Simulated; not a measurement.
**Exchange and kinetic functionals tested on atomic densities: Gd³⁺, H, Be³⁺, U⁵⁹⁺, O⁺**

Aim: take each self-consistent density and evaluate many functionals on it, against the exact exchange and kinetic energies of the same orbitals. Every spin shell is full or empty, so the densities are truly spherical.

Method: non-relativistic Kohn-Sham, PBE, spin-polarised, spherical densities, point nucleus; open shells are filled with parallel spins first. Code: a radial shooting solver on a logarithmic mesh, Libxc functionals.

## 1. The atom as given

```
species : Gd³⁺ ([Xe] 4f7), H (1s1), Be³⁺ (1s1), U⁵⁹⁺ ([Ar] 3d10 4s2 4p3), O⁺ ([He] 2s2 2p3)
```

In the logs a row gives level, spin channel, occupation and eigenvalue; Etot, Ekin, Encl (electron-nucleus), Eh (Hartree) and Exc are energies, all in hartree; err is the last residual, it the number of iterations.

## 2. Gd³⁺, [Xe] 4f7

Input:

```text
Z 64
configuration [Xe] 4f7
relativity non-relativistic
functional pbe,pbe
spin polarised
nucleus point
```

Run with:

```
$ python run_ks.py task.json out
```

All runs below come from this command, one after another.

The log of the run:

```text
1s      1   1.0000       -1731.01903365
2s      1   1.0000        -276.43720030
2p      1   3.0000        -263.04399780
3s      1   1.0000         -61.74817496
3p      1   3.0000         -55.78433050
3d      1   5.0000         -44.66891467
4s      1   1.0000         -13.01324188
4p      1   3.0000         -10.68246061
4d      1   5.0000          -6.52850594
4f      1   7.0000          -1.46543683
5s      1   1.0000          -2.54208763
5p      1   3.0000          -1.89232482
1s      2   1.0000       -1731.01903524
2s      2   1.0000        -276.43393785
2p      2   3.0000        -263.04219498
3s      2   1.0000         -61.62571920
3p      2   3.0000         -55.67283995
3d      2   5.0000         -44.58868535
4s      2   1.0000         -12.78107100
4p      2   3.0000         -10.45101458
4d      2   5.0000          -6.29889150
4f      2   0.0000          -1.25723758
5s      2   1.0000          -2.44583949
5p      2   3.0000          -1.81683503
Etot -10822.17081397161
Ekin 10819.00227854135
Encl -25621.411394579052
Eh 4218.865806581525
Exc -238.62750451543175
err 1.6910929500433795e-09
it 16
```

It took 0.27 s on 1 thread of AMD EPYC 7R43, shared host; peak memory 0.24 GiB.

Highest occupied level: 4f up at -39.877 eV. Exact exchange of these orbitals: -235.773 hartree.

Sizes of the orbitals, from the radial functions (bohr):

```csv
level,occupation,energy (eV),<r>,outermost maximum (interpolated),90 % within,nodes
4d up,5,-177.65,0.6359,0.560,0.954,1
4d down,5,-171.40,0.6374,0.560,0.957,1
5s up,1,-69.174,1.399,1.27,2.00,4
5s down,1,-66.555,1.424,1.28,2.04,4
5p up,3,-51.493,1.551,1.37,2.25,3
5p down,3,-49.439,1.585,1.40,2.30,3
4f up,7,-39.877,0.8061,0.555,1.35,0
4f down,0,-34.211,0.8406,0.558,1.44,0
```

Radial density 4πr²ρ:

```csv
r (bohr),4πr²ρ (e/bohr)
0.00104,2.222
0.00158,4.767
0.00239,9.871
0.00365,19.61
0.00554,35.44
0.00839,56.71
0.0127,76.04
0.0193,81.04
0.0295,73.65
0.0447,84.46
0.0677,109.6
0.103,95.00
0.157,91.00
0.238,86.35
0.361,42.26
0.547,49.79
0.835,23.34
1.27,10.64
1.92,4.204
2.91,0.3818
```

## 3. H, 1s1

Input:

```text
Z 1
configuration 1s1
relativity non-relativistic
functional pbe,pbe
spin polarised
nucleus point
```

The log of the run:

```text
1s      1   1.0000          -0.27909050
Etot -0.4999903688516322
Ekin 0.4948117087314959
Encl -0.9941630096493556
Eh 0.30682513152141117
Exc -0.3074641994551837
err 5.19123892107834e-10
it 15
```

It took 0.07 s on 1 thread of AMD EPYC 7R43, shared host; peak memory 0.24 GiB.

The top filled level is 1s up, -7.594 eV. Exact exchange of these orbitals: -0.306825 hartree.

## 4. Be³⁺, 1s1

Input: that of step 3 with these lines changed.

```diff
@@ -1,2 +1,2 @@
-Z 1
+Z 4
 configuration 1s1
```

The log of the run:

```text
1s      1   1.0000          -7.07507025
Etot -7.980750671759689
Ekin 7.9745213985503725
Encl -15.973787546111524
Eh 1.2438178008630407
Exc -1.2253023250615787
err 6.598605966042378e-11
it 13
```

It took 0.06 s on 1 thread of AMD EPYC 7R43, shared host; peak memory 0.24 GiB.

1s up is the highest filled level (-192.52 eV). Exact exchange of these orbitals: -1.24382 hartree.

## 5. U⁵⁹⁺, [Ar] 3d10 4s2 4p3

Input:

```text
Z 92
configuration [Ar] 3d10 4s2 4p3
relativity non-relativistic
functional pbe,pbe
spin polarised
nucleus point
```

The log of the run:

```text
1s      1   1.0000       -3818.07441845
2s      1   1.0000        -764.86275144
2p      1   3.0000        -744.55715126
3s      1   1.0000        -279.10063872
3p      1   3.0000        -269.60474103
3d      1   5.0000        -252.29390375
4s      1   1.0000        -141.17278618
4p      1   3.0000        -136.85430059
1s      2   1.0000       -3817.92639985
2s      2   1.0000        -764.78628649
2p      2   3.0000        -744.42923721
3s      2   1.0000        -278.96060588
3p      2   3.0000        -269.44774785
3d      2   5.0000        -252.15540701
4s      2   1.0000        -140.45562485
4p      2   0.0000        -136.14451638
Etot -22830.394770787836
Ekin 22828.553491673752
Encl -49260.44477960917
Eh 3899.4750095285253
Exc -297.9784923809468
err 7.04203664504868e-09
it 13
```

Wall time 0.14 s (1 thread of AMD EPYC 7R43, shared host); peak memory 0.24 GiB.

4p up is the highest filled level (-3724.0 eV). Exact exchange of these orbitals: -297.407 hartree.

## 6. O⁺, [He] 2s2 2p3

Input:

```text
Z 8
configuration [He] 2s2 2p3
relativity non-relativistic
functional pbe,pbe
spin polarised
nucleus point
```

The log of the run:

```text
1s      1   1.0000         -19.58566888
2s      1   1.0000          -1.52583836
2p      1   3.0000          -0.96905322
1s      2   1.0000         -19.50562093
2s      2   1.0000          -1.30966075
2p      2   0.0000          -0.75735559
Etot -74.4982669240243
Ekin 74.33343776222868
Encl -172.77011364341683
Eh 31.949939195206426
Exc -8.01153023804258
err 1.6056291164585706e-10
it 14
```

It took 0.1 s on 1 thread of AMD EPYC 7R43, shared host; peak memory 0.24 GiB.

2p up is the highest filled level (-26.369 eV). Exact exchange of these orbitals: -7.88514 hartree.

## 7. Results

```csv
error in magnitude (%),Gd³⁺,H,Be³⁺,U⁵⁹⁺,O⁺
"exchange, LDA",-4.21,-14.03,-14.18,-4.89,-10.39
"exchange, B88",+0.15,-0.48,-0.78,+0.02,-0.11
"exchange, PW91",+0.12,-1.35,-1.69,-0.04,-0.40
"exchange, OPTX",+1.67,-0.25,-0.53,+1.37,-0.04
"exchange, EV93",-0.32,+4.30,+3.84,-0.18,+2.85
"exchange, revTPSS",-0.82,+0.20,+0.05,-1.00,-0.08
"exchange, SCAN",+0.18,+0.22,+0.05,+0.07,+0.08
"exchange, TASK",-1.97,+0.22,+0.05,-2.17,-2.57
"exchange, MVS",+0.13,+0.25,+0.06,-0.08,-0.23
"kinetic, Thomas-Fermi",-4.99,-8.99,-8.41,-4.94,-8.93
"kinetic, von Weizsacker",-61.70,-0.00,+0.00,-61.40,-21.34
"kinetic, TF + vW",+33.31,+91.01,+91.59,+33.66,+69.73
"kinetic, TF + vW/5",+2.67,+11.01,+11.59,+2.78,+6.80
"kinetic, LC94",-0.01,+1.69,+2.20,+0.07,+0.13
"kinetic, LKT",+17.38,+61.68,+62.51,+17.70,+43.37
"kinetic, PG1",+13.58,+54.24,+55.17,+13.90,+36.59
"kinetic, DePristo-Kress",-0.20,+1.98,+2.82,-0.13,-0.61
"kinetic, Ernzerhof",-0.49,+5.74,+6.58,-0.37,+1.20
```

Negative means that the magnitude is too small. For exchange the mean absolute error is least for SCAN (0.12 %) and largest for LDA (9.54 %). Among the orbital-free kinetic functionals LC94 (0.82 %) does best and TF + vW (63.86 %) worst. The functionals are evaluated on one density each, not self-consistently.
